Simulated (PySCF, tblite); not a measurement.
# C₁₀H₈, a small molecule taken as a stand-in for a surface group (graphene edge): NMR shifts, core binding energies and electronic excitations, part 2 of 2

tblite 0.8.0 and PySCF 2.14.0. Atoms count from 0, parts from 1. The steps go on from the part before.

## 5. Core-electron binding energies: SCAN, X2C

The job: settings as JSON, then the geometry in Å.

```
{"job": {"kind": "xps", "holes": 5}, "charge": 0, "multiplicity": 1}
C     -2.299746     1.078644    -0.073317
C     -2.496087    -0.308464    -0.267923
C     -1.420542    -1.165086    -0.286258
C     -0.099539    -0.677690    -0.111375
C      0.099015     0.724655     0.085337
C     -1.031667     1.581818     0.099045
C      1.420194     1.211790     0.260216
C      2.495916     0.355415     0.241892
C      2.299506    -1.031736     0.047312
C      1.031328    -1.534623    -0.125043
H     -3.161522     1.750091    -0.060535
H     -3.508034    -0.697305    -0.403895
H     -1.569163    -2.237709    -0.436465
H     -0.876638     2.653493     0.249645
H      1.568778     2.284429     0.410396
H      3.507870     0.744258     0.377816
H      3.161273    -1.703242     0.034498
H      0.876251    -2.606288    -0.275648
```

With the program's defaults for keys left out, this is: delta-SCF UKS SCAN, pcX-2 on the ionised atom, pcseg-1 elsewhere, spin-free X2C.

Output:

```text
ground state, core basis on atom 3 (C), 211 functions
  cycle   1  E = -385.71081797  |g| = 4.90e-01
  cycle   2  E = -385.69207227  |g| = 5.57e-01
  cycle   3  E = -385.78177208  |g| = 7.19e-02
  cycle   4  E = -385.78231199  |g| = 5.51e-02
  cycle   5  E = -385.78308741  |g| = 1.50e-02
  cycle   6  E = -385.78313618  |g| = 7.20e-03
  cycle   7  E = -385.78314995  |g| = 1.53e-03
  cycle   8  E = -385.78315072  |g| = 1.14e-03
  cycle   9  E = -385.78314856  |g| = 5.15e-05
  E(ground) = -385.80429404 Eh
hole in C 1s of atom 3
  cycle   1  E = -374.51919534  |g| = 1.53e+00
  cycle   2  E = -373.00940783  |g| = 2.28e+00
  cycle   3  E = -374.87994693  |g| = 6.29e-01
  cycle   4  E = -374.95630660  |g| = 5.10e-01
  cycle   5  E = -375.10559549  |g| = 1.30e-01
  cycle   6  E = -375.11099917  |g| = 7.72e-02
  cycle   7  E = -375.11446123  |g| = 1.93e-02
  cycle   8  E = -375.11475429  |g| = 1.09e-02
  cycle   9  E = -375.11493691  |g| = 7.90e-03
  cycle  10  E = -375.11507739  |g| = 7.97e-03
[... 30 cycles left out ...]
  cycle  41  E = -375.11391249  |g| = 4.91e-03
  cycle  42  E = -375.11388703  |g| = 4.75e-03
  cycle  43  E = -375.11399497  |g| = 5.68e-03
  cycle  44  E = -375.11390337  |g| = 4.93e-03
  cycle  45  E = -375.11379980  |g| = 4.66e-03
  cycle  46  E = -375.11380724  |g| = 4.62e-03
  cycle  47  E = -375.11295905  |g| = 1.31e-02
  cycle  48  E = -375.11378330  |g| = 4.61e-03
  cycle  49  E = -375.11373712  |g| = 4.70e-03
  cycle  50  E = -375.11480322  |g| = 1.32e-02
hole again with damping 0.5
  cycle   1  E = -374.51919534  |g| = 1.53e+00
  cycle   2  E = -373.00940783  |g| = 2.28e+00
  cycle   3  E = -373.98808798  |g| = 1.39e+00
  cycle   4  E = -374.36304675  |g| = 1.19e+00
  cycle   5  E = -374.58456078  |g| = 9.51e-01
  cycle   6  E = -371.61988019  |g| = 2.62e+00
  cycle   7  E = -375.06118056  |g| = 3.23e-01
  cycle   8  E = -375.11073511  |g| = 8.42e-02
  cycle   9  E = -375.11411378  |g| = 3.29e-02
  cycle  10  E = -375.11453593  |g| = 2.33e-02
[... 60 cycles left out ...]
  cycle  71  E = -375.11490051  |g| = 1.41e-02
  cycle  72  E = -375.11504575  |g| = 1.58e-02
  cycle  73  E = -375.11505380  |g| = 1.62e-02
  cycle  74  E = -375.11516368  |g| = 1.76e-02
  cycle  75  E = -375.11449805  |g| = 1.23e-02
  cycle  76  E = -375.11431561  |g| = 9.56e-03
  cycle  77  E = -375.11487273  |g| = 1.48e-02
  cycle  78  E = -375.11481239  |g| = 1.41e-02
  cycle  79  E = -375.11368297  |g| = 7.66e-03
  cycle  80  E = -375.11357811  |g| = 8.52e-03
hole again, all orbitals by overlap
  cycle   1  E = -374.51919534  |g| = 1.53e+00
  cycle   2  E = -373.00940783  |g| = 2.28e+00
  cycle   3  E = -373.98808798  |g| = 1.39e+00
  cycle   4  E = -374.36304675  |g| = 1.19e+00
  cycle   5  E = -374.58456078  |g| = 9.51e-01
  cycle   6  E = -372.61450161  |g| = 2.22e+00
  cycle   7  E = -374.96991107  |g| = 4.98e-01
  cycle   8  E = -375.09994432  |g| = 1.70e-01
  cycle   9  E = -375.11360742  |g| = 4.32e-02
  cycle  10  E = -375.11405173  |g| = 3.55e-02
[... 60 cycles left out ...]
  cycle  71  E = -375.11360871  |g| = 6.18e-03
  cycle  72  E = -375.11380824  |g| = 5.98e-03
  cycle  73  E = -375.11365828  |g| = 6.27e-03
  cycle  74  E = -375.11367783  |g| = 6.85e-03
  cycle  75  E = -375.11355323  |g| = 7.31e-03
  cycle  76  E = -375.11354379  |g| = 6.65e-03
  cycle  77  E = -375.11053776  |g| = 2.98e-02
  cycle  78  E = -375.11242188  |g| = 1.72e-02
  cycle  79  E = -375.10743353  |g| = 4.58e-02
  cycle  80  E = -375.11358863  |g| = 4.96e-03
  E(ion) = -375.13396511 Eh   <S^2> = 0.8069   hole on atom = 1.000   binding energy = 290.354 eV
ground state, core basis on atom 8 (C), 211 functions
  cycle   1  E = -385.78166557  |g| = 5.79e-02
  cycle   2  E = -385.78156208  |g| = 2.82e-02
  cycle   3  E = -385.78148974  |g| = 3.21e-02
  cycle   4  E = -385.78173923  |g| = 7.97e-03
  cycle   5  E = -385.78175811  |g| = 9.34e-04
  cycle   6  E = -385.78175701  |g| = 5.68e-04
  cycle   7  E = -385.78175845  |g| = 1.26e-04
  E(ground) = -385.80281965 Eh
hole in C 1s of atom 8
  cycle   1  E = -374.52700692  |g| = 1.52e+00
  cycle   2  E = -372.77332452  |g| = 2.24e+00
  cycle   3  E = -374.71038648  |g| = 7.77e-01
  cycle   4  E = -374.93220024  |g| = 5.37e-01
  cycle   5  E = -375.11143618  |g| = 1.58e-01
  cycle   6  E = -375.11895045  |g| = 1.03e-01
  cycle   7  E = -375.12485070  |g| = 2.50e-02
  cycle   8  E = -375.12521273  |g| = 1.32e-02
  cycle   9  E = -375.12538011  |g| = 7.89e-03
  cycle  10  E = -375.12549736  |g| = 7.30e-03
[... 30 cycles left out ...]
  cycle  41  E = -375.12549518  |g| = 8.29e-03
  cycle  42  E = -375.12491206  |g| = 9.92e-03
  cycle  43  E = -375.12487616  |g| = 6.59e-03
  cycle  44  E = -375.12475550  |g| = 5.49e-03
  cycle  45  E = -375.12447515  |g| = 7.68e-03
  cycle  46  E = -375.12456992  |g| = 6.97e-03
  cycle  47  E = -375.12522076  |g| = 6.32e-03
  cycle  48  E = -375.12573049  |g| = 8.48e-03
  cycle  49  E = -375.12628926  |g| = 1.37e-02
  cycle  50  E = -375.12650451  |g| = 1.36e-02
hole again with damping 0.5
  cycle   1  E = -374.52700692  |g| = 1.52e+00
  cycle   2  E = -372.77332452  |g| = 2.24e+00
  cycle   3  E = -372.76755061  |g| = 1.88e+00
  cycle   4  E = -371.77560240  |g| = 2.15e+00
  cycle   5  E = -368.82441518  |g| = 2.74e+00
  cycle   6  E = -356.62796787  |g| = 4.88e+00
  cycle   7  E = -374.85017810  |g| = 8.21e-01
  cycle   8  E = -374.95310372  |g| = 5.29e-01
  cycle   9  E = -375.10673191  |g| = 1.71e-01
  cycle  10  E = -375.11940866  |g| = 9.82e-02
[... 9 cycles left out ...]
  cycle  20  E = -375.12597645  |g| = 7.00e-03
  cycle  21  E = -375.12669087  |g| = 7.11e-03
  cycle  22  E = -375.12669478  |g| = 3.77e-03
  cycle  23  E = -375.12639341  |g| = 7.14e-03
  cycle  24  E = -375.12674912  |g| = 1.90e-03
  cycle  25  E = -375.12673584  |g| = 2.94e-03
  cycle  26  E = -375.12674925  |g| = 1.83e-03
  cycle  27  E = -375.12675802  |g| = 8.33e-04
  cycle  28  E = -375.12674998  |g| = 1.49e-03
  cycle  29  E = -375.12675819  |g| = 1.27e-04
  E(ion) = -375.14629626 Eh   <S^2> = 0.9080   hole on atom = 1.000   binding energy = 289.979 eV
ground state, core basis on atom 9 (C), 211 functions
  cycle   1  E = -385.78180892  |g| = 6.04e-02
  cycle   2  E = -385.78152714  |g| = 4.16e-02
  cycle   3  E = -385.78163951  |g| = 3.45e-02
  cycle   4  E = -385.78192780  |g| = 1.14e-02
  cycle   5  E = -385.78197028  |g| = 1.00e-03
  cycle   6  E = -385.78197009  |g| = 6.27e-04
  cycle   7  E = -385.78197101  |g| = 1.83e-04
  E(ground) = -385.80292410 Eh
hole in C 1s of atom 9
  cycle   1  E = -374.52723950  |g| = 1.52e+00
  cycle   2  E = -373.09572774  |g| = 2.17e+00
  cycle   3  E = -374.88353772  |g| = 6.21e-01
  cycle   4  E = -374.96869967  |g| = 4.91e-01
  cycle   5  E = -375.11648832  |g| = 1.33e-01
  cycle   6  E = -375.12439556  |g| = 5.93e-02
  cycle   7  E = -375.12627545  |g| = 1.96e-02
  cycle   8  E = -375.12650608  |g| = 1.09e-02
  cycle   9  E = -375.12663132  |g| = 6.52e-03
  cycle  10  E = -375.12672563  |g| = 5.93e-03
[... 14 cycles left out ...]
  cycle  25  E = -375.12723455  |g| = 5.21e-03
  cycle  26  E = -375.12736383  |g| = 5.06e-03
  cycle  27  E = -375.12762694  |g| = 4.56e-03
  cycle  28  E = -375.12768466  |g| = 3.13e-03
  cycle  29  E = -375.12766165  |g| = 2.69e-03
  cycle  30  E = -375.12769082  |g| = 1.51e-03
  cycle  31  E = -375.12769541  |g| = 7.94e-04
  cycle  32  E = -375.12769244  |g| = 1.26e-03
  cycle  33  E = -375.12769574  |g| = 5.34e-04
  cycle  34  E = -375.12769648  |g| = 2.57e-04
  E(ion) = -375.14727173 Eh   <S^2> = 0.8965   hole on atom = 1.000   binding energy = 289.955 eV
```

It took 4.2 min on 1 thread of Arm Neoverse V1, shared host; peak memory 0.78 GiB.

Why it failed: The run did not converge. Numbers from the part that failed are no properties of the molecule.

## 6. Ultraviolet spectrum: CAM-B3LYP/def2-SVPD

Settings changed since step 5:

```diff
@@ -1,2 +1,2 @@
-{"job": {"kind": "xps", "holes": 5}, "charge": 0, "multiplicity": 1}
+{"job": {"kind": "uv", "xc": "CAM-B3LYP", "basis": "def2-SVPD", "nstates": 6, "ntriplets": 2, "ip": true}, "charge": 0, "multiplicity": 1}
 C     -2.299746     1.078644    -0.073317
```

Level: TDDFT CAM-B3LYP/def2-SVPD, vertical, gas phase, core orbitals frozen in the response.

Output:

```text
coarse grid: 15824 points
cycle   1  E = -385.2883360012  dE =  2.054e+00  |g| = 2.959e-01  |ddm| = 3.104e+01
cycle   2  E = -385.3103643921  dE = -2.203e-02  |g| = 1.776e-01  |ddm| = 6.137e+00
cycle   3  E = -385.3187725788  dE = -8.408e-03  |g| = 3.808e-02  |ddm| = 1.423e+00
cycle   4  E = -385.3191807775  dE = -4.082e-04  |g| = 1.050e-02  |ddm| = 3.747e-01
cycle   5  E = -385.3192066640  dE = -2.589e-05  |g| = 2.307e-03  |ddm| = 6.829e-02
cycle   6  E = -385.3192085265  dE = -1.862e-06  |g| = 6.555e-04  |ddm| = 1.237e-02
final grid: 155056 points
cycle   7  E = -385.4025137627  dE = -4.272e-05  |g| = 3.254e-03  |ddm| = 6.665e-01
cycle   8  E = -385.4025147188  dE = -9.561e-07  |g| = 2.868e-03  |ddm| = 4.062e-02
cycle   9  E = -385.4025169271  dE = -2.208e-06  |g| = 4.883e-04  |ddm| = 2.203e-02
cycle  10  E = -385.4025169810  dE = -5.390e-08  |g| = 2.197e-04  |ddm| = 2.909e-03
cycle  11  E = -385.4025169945  dE = -1.349e-08  |g| = 3.713e-05  |ddm| = 1.648e-03
cycle  12  E = -385.4025169949  dE = -4.119e-10  |g| = 1.295e-05  |ddm| = 3.321e-04
converged SCF energy = -385.4025169949

Static polarisability (au): isotropic 116.282, principal 62.305 121.357 165.184

Singlet excitations
state   eV       nm        f      main configurations
  1   4.6045    269.3   0.00001   H->L+1 0.49, H-1->L 0.49
  2   4.6520    266.5   0.07069   H->L 0.93
  3   6.1118    202.9   1.35938   H-1->L 0.48, H->L+1 0.48
  4   6.1894    200.3   0.00000   H->L+3 0.97
  5   6.3561    195.1   0.24852   H-1->L+1 0.90
  6   6.3885    194.1   0.00000   H->L+2 0.94

Triplet excitations (Tamm-Dancoff, eV): 3.0595 4.1385
Vertical ionisation energy (delta-SCF) = 8.0951 eV
Vertical electron affinity (delta-SCF) = -0.3908 eV
```

It took 4.2 min on 1 thread of Arm Neoverse V1, shared host; peak memory 1.4 GiB.

Frontier orbitals and where they lie:

```csv
orbital,eV,atoms
HOMO−3,-10.83,"C4 13 %, C3 13 %, C9 8 %"
HOMO−2,-9.60,"C3 13 %, C4 13 %, C5 12 %"
HOMO−1,-8.25,"C4 15 %, C3 15 %, C0 13 %"
HOMO,-7.45,"C6 14 %, C9 14 %, C2 14 %"
LUMO,-0.22,"C5 12 %, C2 12 %, C9 12 %"
LUMO+1,0.57,"C4 13 %, C3 13 %, C8 12 %"
LUMO+2,1.51,"C5 7 %, C2 7 %, C9 7 %"
```

With each of the 6 states as a Gaussian band of 0.4 eV half-width at 1/e, the curve within the window shown has maxima at 266 nm (ε 2,900), 202 nm (ε 62,000) L/(mol cm). Beyond the last state computed it falls off for lack of states. The curve at chosen wavelengths:

(nm, ε (L/mol/cm)): (185, 11930), (190, 28775), (195, 49106), (200, 61520), (205, 58485), (210, 43524), (215, 26109), (220, 12976), (225, 5498), (230, 2101), (235, 914), (240, 766), (245, 1098), (249, 1526), (254, 2106), (259, 2584), (264, 2837), (269, 2820), (274, 2563), (279, 2150), (284, 1680), (289, 1232), (294, 853), (299, 562), (304, 353), (309, 214)

Ground-state properties from the same run:

```csv
property,computed
dipole moment (D),0.00
polarisability (Å³),17.23
HOMO–LUMO gap (eV),7.24
−ε(HOMO) (eV),7.45
```

## 7. What came out

The summary covers parts 1 to 2.

| quantity | value |
| --- | --- |
| point group | D2h |
| rotational constants (main isotopes) | 3.12, 1.23, 0.88 GHz |
| ¹³C shifts against TMS (PBE0/pcSseg-1, means over atoms taken as alike) | 136.9, 133.7, 131.3 ppm |
| ¹H shifts against TMS (PBE0/pcSseg-1, means over atoms taken as alike) | 7.96, 7.66 ppm |
| lowest singlet (CAM-B3LYP/def2-SVPD) | 4.60 eV (269 nm), f = 0.000 |
| brightest single state of those computed | state 3, 6.11 eV, f = 1.359 |
| lowest triplet | 3.06 eV |
| vertical ionisation energy (ΔSCF) | 8.10 eV |
| vertical electron affinity (ΔSCF) | -0.39 eV (unbound: the value hangs on the basis) |
| runs | 5, of which 1 failed and 0 ended on unsound input |

In words: The start of the PBE0/def2-SVP relaxation was shaken at random by about 0.01 Å, so part of the energy gained, and of the first lengths quoted, undoes that. The optimisation took 8 steps and gained 0.205 eV; among the close pairs (by a distance rule), C2–C3 changed most, from 1.463 to 1.419 Å (PBE0/def2-SVP). No frequency check was run at this level, so the end point may be a saddle. At PBE0/pcSseg-1: The widest tensor belongs to C0, C1, C7, C8: span 230 ppm, with a paramagnetic part of -201 ppm. NICS(1)zz of -29 ppm above the planar ring from C0 marks a diatropic (aromatic) ring current. NICS(1)zz of -29 ppm above the planar ring from C3 marks a diatropic (aromatic) ring current. The first singlet state (HOMO→LUMO+1 0.49, HOMO−1→LUMO 0.49) lies at 4.60 eV and is dark; of the 6 states computed, the strongest absorption comes from state 3 at 6.11 eV. The lowest triplet lies 1.54 eV below the lowest singlet (triplets in Tamm-Dancoff, singlets in full TDDFT). ΔSCF puts the ionisation energy at 8.10 eV, 0.64 eV above −ε(HOMO). A capped cluster stands for the solid here, so long-range fields and strain are missing, and bands or shifts of the capping hydrogens have no counterpart in it.
